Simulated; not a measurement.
**Cu36HO slab: levels of theory**

The task, for Cu36HO slab: compare levels of theory; the runs are relaxing the atoms, phonons and single point.

Computed with an electronic-structure code (DFT PBE, scalar-relativistic, plane waves, PAW, and further levels as typed in the inputs, unless a step's input says otherwise).

### Step 1. The structure to begin with

It takes space group Cm (No. 8, monoclinic). Conventional cell: a = 13.282 Å, b = 7.669 Å, c = 23.261 Å, α = 90.00°, β = 90.00°, γ = 90.00°. Around Cu (site symmetry 1) lie 9 Cu at 2.56 Å. Cu (site symmetry m) has 9 Cu at 2.56 Å as nearest neighbours. Cu (site symmetry m) is surrounded by 12 Cu at 2.56 Å. Cu (site symmetry 1) has 12 Cu at 2.56 Å as nearest neighbours. Only part of the 26 independent sites is listed.

Coordinates:

```
Cu O H
1.0
     7.66857    0.00000    0.00000
     3.83429    6.64118    0.00000
     0.00000    0.00000   23.26136
Cu O H
36 1 1
Direct
  0.00000 0.00000 0.36541
  0.33333 0.00000 0.36541
  0.66667 0.00000 0.36541
  0.00000 0.33333 0.36541
  0.33333 0.33333 0.36541
  0.66667 0.33333 0.36541
  0.00000 0.66667 0.36541
  0.33333 0.66667 0.36541
  0.66667 0.66667 0.36541
  0.11111 0.11111 0.45514
  0.44444 0.11111 0.45514
  0.77778 0.11111 0.45514
  0.11111 0.44444 0.45514
  0.44444 0.44444 0.45514
  0.77778 0.44444 0.45514
  0.11111 0.77778 0.45514
  0.44444 0.77778 0.45514
  0.77778 0.77778 0.45514
  0.88889 0.22222 0.54486
  0.22222 0.22222 0.54486
  0.55556 0.22222 0.54486
  0.88889 0.55556 0.54486
  0.22222 0.55556 0.54486
  0.55556 0.55556 0.54486
  0.88889 0.88889 0.54486
  0.22222 0.88889 0.54486
  0.55556 0.88889 0.54486
  0.00000 0.00000 0.63459
  0.33333 0.00000 0.63459
  0.66667 0.00000 0.63459
  0.00000 0.33333 0.63459
  0.33333 0.33333 0.63459
  0.66667 0.33333 0.63459
  0.00000 0.66667 0.63459
  0.33333 0.66667 0.63459
  0.66667 0.66667 0.63459
  0.50000 0.33333 0.69692
  0.43977 0.45379 0.72057
```

### Step 2. Relaxing the atoms: Cu36HO slab, no spin

File input.yaml:

```yaml
crystal:
  lattice:
    - [7.668573042, 0.0, 0.0]
    - [3.834286521, 6.6411790651, 0.0]
    - [0.0, 0.0, 23.2613636694]
  atoms:
    - { symbol: Cu, position: [0.0, 0.0, 0.3654127987] }
    - { symbol: Cu, position: [0.3333333333, 0.0, 0.3654127987] }
    - { symbol: Cu, position: [0.6666666667, 0.0, 0.3654127987] }
    - { symbol: Cu, position: [0.0, 0.3333333333, 0.3654127987] }
    - { symbol: Cu, position: [0.3333333333, 0.3333333333, 0.3654127987] }
    - { symbol: Cu, position: [0.6666666667, 0.3333333333, 0.3654127987] }
    - { symbol: Cu, position: [0.0, 0.6666666667, 0.3654127987] }
    - { symbol: Cu, position: [0.3333333333, 0.6666666667, 0.3654127987] }
    - { symbol: Cu, position: [0.6666666667, 0.6666666667, 0.3654127987] }
    - { symbol: Cu, position: [0.1111111111, 0.1111111111, 0.4551375996] }
    - { symbol: Cu, position: [0.4444444444, 0.1111111111, 0.4551375996] }
    - { symbol: Cu, position: [0.7777777778, 0.1111111111, 0.4551375996] }
    - { symbol: Cu, position: [0.1111111111, 0.4444444444, 0.4551375996] }
    - { symbol: Cu, position: [0.4444444444, 0.4444444444, 0.4551375996] }
    - { symbol: Cu, position: [0.7777777778, 0.4444444444, 0.4551375996] }
    - { symbol: Cu, position: [0.1111111111, 0.7777777778, 0.4551375996] }
    - { symbol: Cu, position: [0.4444444444, 0.7777777778, 0.4551375996] }
    - { symbol: Cu, position: [0.7777777778, 0.7777777778, 0.4551375996] }
    - { symbol: Cu, position: [-0.1111111111, 0.2222222222, 0.5448624004] }
    - { symbol: Cu, position: [0.2222222222, 0.2222222222, 0.5448624004] }
    - { symbol: Cu, position: [0.5555555556, 0.2222222222, 0.5448624004] }
    - { symbol: Cu, position: [-0.1111111111, 0.5555555556, 0.5448624004] }
    - { symbol: Cu, position: [0.2222222222, 0.5555555556, 0.5448624004] }
    - { symbol: Cu, position: [0.5555555556, 0.5555555556, 0.5448624004] }
    - { symbol: Cu, position: [-0.1111111111, 0.8888888889, 0.5448624004] }
    - { symbol: Cu, position: [0.2222222222, 0.8888888889, 0.5448624004] }
    - { symbol: Cu, position: [0.5555555556, 0.8888888889, 0.5448624004] }
    - { symbol: Cu, position: [0.0, 0.0, 0.6345872013] }
    - { symbol: Cu, position: [0.3333333333, 0.0, 0.6345872013] }
    - { symbol: Cu, position: [0.6666666667, 0.0, 0.6345872013] }
    - { symbol: Cu, position: [0.0, 0.3333333333, 0.6345872013] }
    - { symbol: Cu, position: [0.3333333333, 0.3333333333, 0.6345872013] }
    - { symbol: Cu, position: [0.6666666667, 0.3333333333, 0.6345872013] }
    - { symbol: Cu, position: [0.0, 0.6666666667, 0.6345872013] }
    - { symbol: Cu, position: [0.3333333333, 0.6666666667, 0.6345872013] }
    - { symbol: Cu, position: [0.6666666667, 0.6666666667, 0.6345872013] }
    - { symbol: O, position: [0.5, 0.3333333333, 0.6969223258] }
    - { symbol: H, position: [0.4397697312, 0.4537938709, 0.7205666833] }
scf:
  occupations: { method: gaussian, width: 0.1 }
output:
  forces: true
  write_density: true
  write_potential: true
  elf: true
  volumetric_format: npy
hamiltonian:
  xc: pbe
kpoints:
  mp_grid: { grid: [4, 4, 1] }
efield:
  axis: 3
  dipole_correction: true
relax:
  f_tol: 0.01
  max_steps: 80
  constraints:
    - { sites: [0, 1, 2, 3, 4, 5, 6, 7, 8, 9, 10, 11, 12, 13, 14, 15, 16, 17] }
```

On the command line:

```bash
> dft run input.yaml --threads 8 --pin off --max-ram 22528MiB --backend cpu --events-out ev --progress --plain --runs-dir out
```

The program printed:

```text
Warning: RAYON_NUM_THREADS=8 ignored (pool sized by the plan → 8); use --threads N
Engine: dft, x86_64-unknown-linux-gnu
Pseudopotentials: kind: paw
Pseudopotential: Cu, paw, valence charge 19, recommended cutoff 420 eV (normal), Cu.paw
Pseudopotential: O, paw, valence charge 6, recommended cutoff 420 eV (normal), O.paw
Pseudopotential: H, paw, valence charge 1, recommended cutoff 420 eV (normal), H.paw
Functional definition: PBE
  parameter kappa = 0.804
  parameter beta = 0.06672455060314922
  exchange = pbe_x(kappa = kappa, mu = beta*pi^2/3)
  correlation = pbe_c(beta = beta)
Crystal: 38 atoms, lattice volume = 1184.663 Å³
Basis set: ecut = 420 eV, 23111 PW (Γ), exchange–correlation on 108×108×320 points (8 copies of the dense FFT grid, shifted against one another)
Bands: 415, of which v1, the nominal top of the filled ones, is band 346 counted from 1 (345 counted from 0)
Symmetry: 2 space group operations
Space group: Cm (ITA 8), of the structure as read, at distance tolerance 1.1e-4 Å
k-points: 7 of 16 (time reversal used)
Non-local potential: Cu, projectors of the file, l = 0: 3, l = 1: 2, l = 2: 3, l = 3: 1
Non-local potential: O, projectors of the file, l = 0: 2, l = 1: 2, l = 2: 1
Non-local potential: H, projectors of the file, l = 0: 2, l = 1: 1
PAW form: soft (Blöchl's): semilocal exchange-correlation on the pseudo side does not see the compensation charge
PAW one-centre angular grid: Cu, 590 points (default); XC on 64 Gauss nodes
PAW one-centre angular grid: O, 110 points (default); XC on 64 Gauss nodes
PAW one-centre angular grid: H, 110 points (default); XC on 64 Gauss nodes
Initial density: superposition of atomic densities (neutral atoms: chi_scale 0, normalization atom), corrected by the library's trained network
Initial wavefunctions: pseudopotential atomic-orbital guess
Functional: x = pbe(κ = 0.804, μ = 0.2195149727645171), c = pbe(β = 0.06672455060314922)
SCF iter   1: F=—  HF=-239080.695396 eV  |F-HF|=—  |Δ(HF+E_count)|=         —  Δρ=1.99e-3  dr2=9.97e-2  ethr=1.77e-3  p=0.078 e·Å  D=1.19e-2 V/Å  ΔV_dip=-0.28 eV  dr2_dipole=1.20e-2  V_vac-E_F(+/−)=4.52/4.79 eV  ⟨swp⟩=6.4  Hψ=11384  notcnv=0  defer=244
efield: sawtooth ramp at fractional position 0.9930 (placed from the atoms, in the widest stretch of the axis that holds none; the zero of the levels goes with the place), width 0.1000; the density the first Hamiltonian is built on has a dipole p = 0.078 e·Å; the dipole correction subtracts the counter field D = 1.19e-2 V/Å, which shifts the + side's vacuum level by -0.28 eV against the − side's; the planar-averaged density in the ramp window peaks in size at 6.9e-5 e/Å³
preconditioner: auto → LDOS  [metal: Δε(μ)=0.025 eV  Ē_g=8.351 eV  σ=0.100 eV  W_gap=0.14  n_scr=276 (ndim 8)  ℏωp=21.7 eV  f_vac=0.593  D(μ)=20.08/eV (n_scr^D=108)  β→1.0]
SCF iter   2: F=—  HF=-239080.746017 eV  |F-HF|=—  |Δ(HF+E_count)|=   5.06e-2  Δρ=2.11e-3  dr2=6.29e-2  ethr=1.44e-5  p=0.073 e·Å  D=1.12e-2 V/Å  ΔV_dip=-0.26 eV  dr2_dipole=7.75e-4  V_vac-E_F(+/−)=4.60/4.86 eV  ⟨swp⟩=3.0  Hψ=7141  notcnv=0  defer=343
SCF iter   3: F=—  HF=-239080.738174 eV  |F-HF|=—  |Δ(HF+E_count)|=   7.84e-3  Δρ=1.30e-3  dr2=1.57e-2  ethr=9.10e-6  p=0.073 e·Å  D=1.11e-2 V/Å  ΔV_dip=-0.26 eV  dr2_dipole=7.18e-4  V_vac-E_F(+/−)=4.57/4.82 eV  ⟨swp⟩=2.0  Hψ=3882  notcnv=0  defer=343
SCF iter   4: F=—  HF=-239080.736182 eV  |F-HF|=—  |Δ(HF+E_count)|=   1.99e-3  Δρ=2.62e-4  dr2=2.36e-3  ethr=2.27e-6  p=0.074 e·Å  D=1.12e-2 V/Å  ΔV_dip=-0.26 eV  dr2_dipole=2.01e-4  V_vac-E_F(+/−)=4.57/4.83 eV  ⟨swp⟩=2.0  Hψ=3819  notcnv=0  defer=343
SCF iter   5: F=—  HF=-239080.735993 eV  |F-HF|=—  |Δ(HF+E_count)|=   1.89e-4  Δρ=1.36e-4  dr2=3.82e-4  ethr=3.42e-7  p=0.074 e·Å  D=1.13e-2 V/Å  ΔV_dip=-0.26 eV  dr2_dipole=2.28e-5  V_vac-E_F(+/−)=4.58/4.84 eV  ⟨swp⟩=2.3  Hψ=3893  notcnv=0  defer=343
[... 63 lines left out ...]
  atom  21  Cu     0.00000000     0.00004920     0.00010559
  atom  22  Cu     0.00000000    -0.00027824    -0.00017912
  atom  23  Cu     0.00003130     0.00004674    -0.00002063
  atom  24  Cu    -0.00003130     0.00004674    -0.00002063
  atom  25  Cu     0.00004934     0.00012269    -0.00015987
  atom  26  Cu     0.00000000    -0.00006443    -0.00004840
  atom  27  Cu    -0.00004934     0.00012269    -0.00015987
  atom  28  Cu    -0.00001054    -0.00026748    -0.00000127
  atom  29  Cu     0.00001054    -0.00026748    -0.00000127
  atom  30  Cu     0.00000000     0.00035903     0.00008291
  atom  31  Cu     0.00000000    -0.00006946     0.00023445
  atom  32  Cu     0.00008488    -0.00013885     0.00031808
  atom  33  Cu    -0.00008488    -0.00013885     0.00031808
  atom  34  Cu     0.00026797    -0.00028220     0.00009352
  atom  35  Cu     0.00000000    -0.00014149    -0.00010514
  atom  36  Cu    -0.00026797    -0.00028220     0.00009352
  atom  37  O      0.00000000    -0.00006028    -0.00137210
  atom  38  H      0.00000000    -0.00074292     0.00073164
  max |Σ_I F_I| component: 2.18e-4 eV/Å
--- Band table (eV; the first three rows and the last of 7) ---
[... 4 lines left out ...]
--- Relaxed structure (17 steps of the walk, 17 accepted, 0 SCFs on fresh bases) ---
  F+E_penalty+E_count = -239080.99516451 eV   max|allowed force component| = 1.372e-3 eV/Å
  atoms:
    - { symbol: Cu, position: [1.666658459634353e-11, 0.0, 0.3654127986999999] }
    - { symbol: Cu, position: [0.3333333333166666, 0.0, 0.3654127986999999] }
    - { symbol: Cu, position: [0.6666666666666665, 0.0, 0.3654127986999999] }
    - { symbol: Cu, position: [1.666661253452162e-11, 0.3333333332999999, 0.3654127986999999] }
    - { symbol: Cu, position: [0.33333333331666665, 0.3333333332999999, 0.3654127986999999] }
    - { symbol: Cu, position: [0.6666666667166665, 0.3333333332999999, 0.3654127986999999] }
    - { symbol: Cu, position: [-3.333339160249693e-11, 0.6666666667, 0.3654127986999999] }
    - { symbol: Cu, position: [0.33333333331666665, 0.6666666667, 0.3654127986999999] }
    - { symbol: Cu, position: [0.6666666666666665, 0.6666666667, 0.3654127986999999] }
    - { symbol: Cu, position: [0.11111111111666658, 0.11111111109999998, 0.45513759959999983] }
    - { symbol: Cu, position: [0.44444444441666653, 0.11111111109999998, 0.45513759959999983] }
    - { symbol: Cu, position: [0.7777777778166665, 0.11111111109999998, 0.45513759959999983] }
    - { symbol: Cu, position: [0.11111111111666658, 0.4444444443999999, 0.45513759959999983] }
    - { symbol: Cu, position: [0.44444444446666653, 0.4444444443999999, 0.45513759959999983] }
    - { symbol: Cu, position: [0.7777777778166665, 0.4444444443999999, 0.45513759959999983] }
    - { symbol: Cu, position: [0.1111111111166666, 0.7777777777999999, 0.45513759959999983] }
    - { symbol: Cu, position: [0.44444444441666664, 0.7777777777999999, 0.45513759959999983] }
    - { symbol: Cu, position: [0.7777777777666666, 0.7777777777999999, 0.45513759959999983] }
    - { symbol: Cu, position: [-0.11355821846960246, 0.22316478543554805, 0.544757847870878] }
    - { symbol: Cu, position: [0.22372676636738753, 0.22316478543554805, 0.544757847870878] }
    - { symbol: Cu, position: [0.5555348717598101, 0.2222635898137128, 0.5458100514441913] }
    - { symbol: Cu, position: [-0.11113933707044776, 0.5556120074742288, 0.5434650684787499] }
    - { symbol: Cu, position: [0.2237298530431548, 0.5531834094959321, 0.5447590548536299] }
    - { symbol: Cu, position: [0.5564200707942462, 0.5531834094959321, 0.5447590548536299] }
    - { symbol: Cu, position: [-0.11355907059605264, 0.8904721881301911, 0.5447618990299485] }
    - { symbol: Cu, position: [0.2221967801361921, 0.8889397730609488, 0.543018811134541] }
    - { symbol: Cu, position: [0.5564202157991948, 0.8904721881301911, 0.5447618990299485] }
    - { symbol: Cu, position: [0.004409375182169973, -0.002133240120515513, 0.6321152754369622] }
    - { symbol: Cu, position: [0.3310571982716788, -0.002133240120515513, 0.6321152754369622] }
    - { symbol: Cu, position: [0.6717722829889917, -0.010211232644650453, 0.6364603123456523] }
    - { symbol: Cu, position: [-0.0005625039033617385, 0.3344583411400566, 0.6329429347079665] }
    - { symbol: Cu, position: [0.32298285664047555, 0.3385805434266255, 0.6364443884395101] }
    - { symbol: Cu, position: [0.6717699332662324, 0.3385805434266255, 0.6364443884395101] }
    - { symbol: Cu, position: [-0.0005714047861949956, 0.6662476185039657, 0.6329471945395445] }
    - { symbol: Cu, position: [0.3310545128506222, 0.6712243076320888, 0.6321144996173484] }
    - { symbol: Cu, position: [0.6676571196155627, 0.6662476185039657, 0.6329471945395445] }
    - { symbol: O, position: [0.5554682918552516, 0.22239674962282996, 0.6939917221640235] }
    - { symbol: H, position: [0.5553532346918251, 0.22262686394968303, 0.7357184517624757] }
```

Wall time 17 min (8 threads of Intel Xeon Platinum 8259CL at 2.50GHz (Skylake/Cascade Lake), shared host); peak memory 16 GiB.

The steps of the relaxation:

```
step  E - E(step 1) (eV/cell)  largest force component (eV/Å)
   1                   0.0000                          0.8372
   2                  -0.0970                          0.5936
   3                  -0.1533                          0.1751
   4                  -0.1547                          0.0583
   5                  -0.1553                          0.0271
   6                  -0.1558                          0.0464
   7                  -0.1582                          0.0768
   8                  -0.1621                          0.0603
   9                  -0.1684                          0.0993
  10                  -0.1779                          0.1269
  11                  -0.1898                          0.1433
  12                  -0.2026                          0.1512
  13                  -0.2279                          0.7582
  14                  -0.2440                          0.5518
  15                  -0.2584                          0.1154
  16                  -0.2590                          0.0376
  17                  -0.2591                          0.0014
```

Step 1 is the start.

The cell repeats along c, and a dipole correction in the vacuum removes the field between the copies.

Atoms 1, 2, 3, 4, 5, 6, 7, 8, 9, 10, 11, 12, 13, 14, 15, 16, 17, 18, counted from 1, stay fixed.

Density in a lattice plane of the grid's cell (edges 7.67 and 23.26 Å, at 0.222 of the third edge), which holds Cu and O and H.

Ten even steps from ' ' (0.00 e/Å³) to '@' (47.46 e/Å³):
```
                
                
                
                
                
                
                
                
    ##  ::..  @@
                
                
                
                
                
                
                
                
                
                
                
```
Columns run along the first of these edges and rows up along the second, over one cell in 8 and 20 even steps from the bottom left corner. Atoms in the plane (fractional): Cu at (0.89, 0.54), Cu at (0.22, 0.54), Cu at (0.56, 0.55), O at (0.56, 0.69), H at (0.56, 0.74).

ELF in the same plane.

Ten even steps from ' ' (0.00) to '@' (0.85):
```
                
                
                
                
        @@%%    
........%%@@....
::::--::....::--
::::--::::::::--
::::%%::++--::@@
::::::::::::::::
::::::::::::::--
::::::::::::::::
::::--::::::::--
....::........::
                
                
                
                
                
                
```
Columns run along the first of these edges and rows up along the second, over one cell in 8 and 20 even steps from the bottom left corner. Atoms in the plane (fractional): Cu at (0.89, 0.54), Cu at (0.22, 0.54), Cu at (0.56, 0.55), O at (0.56, 0.69), H at (0.56, 0.74).

Both are smooth fields of the valence electrons: close to the nuclei they are not physical.

Maxima of ELF outside the ion cores: 0.98 at H; 0.85 beside O, off the lines to its neighbours, 0.6 Å from O.

### Step 3. Phonons

It takes the final geometry of step 2.

File input.yaml:

```yaml
crystal:
  lattice:
    - [7.668573042, 0.0, 0.0]
    - [3.834286521, 6.6411790651, 0.0]
    - [0.0, 0.0, 23.2613636694]
  atoms:
    - { symbol: Cu, position: [0.0, 0.0, 0.3654127987] }
    - { symbol: Cu, position: [0.3333333333, 0.0, 0.3654127987] }
    - { symbol: Cu, position: [0.6666666667, 0.0, 0.3654127987] }
    - { symbol: Cu, position: [0.0, 0.3333333333, 0.3654127987] }
    - { symbol: Cu, position: [0.3333333333, 0.3333333333, 0.3654127987] }
    - { symbol: Cu, position: [0.6666666667, 0.3333333333, 0.3654127987] }
    - { symbol: Cu, position: [0.0, 0.6666666667, 0.3654127987] }
    - { symbol: Cu, position: [0.3333333333, 0.6666666667, 0.3654127987] }
    - { symbol: Cu, position: [0.6666666667, 0.6666666667, 0.3654127987] }
    - { symbol: Cu, position: [0.1111111111, 0.1111111111, 0.4551375996] }
    - { symbol: Cu, position: [0.4444444444, 0.1111111111, 0.4551375996] }
    - { symbol: Cu, position: [0.7777777778, 0.1111111111, 0.4551375996] }
    - { symbol: Cu, position: [0.1111111111, 0.4444444444, 0.4551375996] }
    - { symbol: Cu, position: [0.4444444445, 0.4444444444, 0.4551375996] }
    - { symbol: Cu, position: [0.7777777778, 0.4444444444, 0.4551375996] }
    - { symbol: Cu, position: [0.1111111111, 0.7777777778, 0.4551375996] }
    - { symbol: Cu, position: [0.4444444444, 0.7777777778, 0.4551375996] }
    - { symbol: Cu, position: [0.7777777778, 0.7777777778, 0.4551375996] }
    - { symbol: Cu, position: [-0.1135582185, 0.2231647854, 0.5447578479] }
    - { symbol: Cu, position: [0.2237267664, 0.2231647854, 0.5447578479] }
    - { symbol: Cu, position: [0.5555348718, 0.2222635898, 0.5458100514] }
    - { symbol: Cu, position: [-0.1111393371, 0.5556120075, 0.5434650685] }
    - { symbol: Cu, position: [0.223729853, 0.5531834095, 0.5447590549] }
    - { symbol: Cu, position: [0.5564200708, 0.5531834095, 0.5447590549] }
    - { symbol: Cu, position: [-0.1135590706, 0.8904721881, 0.544761899] }
    - { symbol: Cu, position: [0.2221967801, 0.8889397731, 0.5430188111] }
    - { symbol: Cu, position: [0.5564202158, 0.8904721881, 0.544761899] }
    - { symbol: Cu, position: [0.0044093752, -0.0021332401, 0.6321152754] }
    - { symbol: Cu, position: [0.3310571983, -0.0021332401, 0.6321152754] }
    - { symbol: Cu, position: [0.671772283, -0.0102112326, 0.6364603123] }
    - { symbol: Cu, position: [-0.0005625039, 0.3344583411, 0.6329429347] }
    - { symbol: Cu, position: [0.3229828566, 0.3385805434, 0.6364443884] }
    - { symbol: Cu, position: [0.6717699333, 0.3385805434, 0.6364443884] }
    - { symbol: Cu, position: [-0.0005714048, 0.6662476185, 0.6329471945] }
    - { symbol: Cu, position: [0.3310545129, 0.6712243076, 0.6321144996] }
    - { symbol: Cu, position: [0.6676571196, 0.6662476185, 0.6329471945] }
    - { symbol: O, position: [0.5554682919, 0.2223967496, 0.6939917222] }
    - { symbol: H, position: [0.5553532347, 0.2226268639, 0.7357184518] }
scf:
  occupations: { method: gaussian, width: 0.1 }
output: {}
hamiltonian:
  xc: pbe
kpoints:
  mp_grid: { grid: [4, 4, 1] }
efield:
  axis: 3
  dipole_correction: true
phonons:
  method: fd
  supercell: [1, 1, 1]
  amplitude: 0.015
  rigid_motions: translations
  displaced_sites: [36, 37]
```

On the command line:

```bash
> dft run input.yaml --threads 8 --pin off --max-ram 22528MiB --backend cpu --events-out ev --progress --plain --runs-dir out
```

The program printed (excerpt; [...] marks lines left out):

```text
Warning: RAYON_NUM_THREADS=8 ignored (pool sized by the plan → 8); use --threads N
[...]
[... 5 set-up lines as earlier in the session ...]
[...]
Crystal: 38 atoms, lattice volume = 1184.663 Å³
Basis set: ecut = 420 eV, 23111 PW (Γ), exchange–correlation on 108×108×320 points (8 copies of the dense FFT grid, shifted against one another)
Bands: 415, of which v1, the nominal top of the filled ones, is band 346 counted from 1 (345 counted from 0)
[... 1 set-up line as earlier in the session ...]
k-points: 7 of 16 (time reversal used)
[...]
  symmetry images taken by strict's conditions (phonons.symmetry_images: auto; settled by no image being taken that strict refuses)
  force constants formed among 2 of 38 sites (O 36, H 37); the other 36 at rest. The modes move the named sites alone.
  the frequencies, the zero-point energy and the sums are of the block with the acoustic sum rule laid on its rows. Row sums over every site: 1.6e-4 eV/Å² at the most
  transpose residual: 2.1e-3 eV/Å²
  largest component of a force at the reference: 1.3e-3 eV/Å on a named site, 8.8e-2 eV/Å on a site at rest
  frequencies among the named sites at Γ of the cell (cm⁻¹): 203.43 203.71 358.42 434.97 443.48 3673.87
  unstable modes among the named sites: 0
  frequencies as built, with no sum rule (cm⁻¹): 203.43 203.70 358.42 434.97 443.47 3673.87
  zero-point energy: 0.329666 eV/cell   skipped modes (ω ≤ 0): 0
  not written: the harmonic force-constant file, the file of eigenvectors (these modes' are written with the force constants), the density of states and the dispersion, which are of every site
```

Wall time 13 min (8 threads of Intel Xeon Platinum 8259CL at 2.50GHz (Skylake/Cascade Lake), shared host); peak memory 15 GiB.

[end of part 1 of 2]
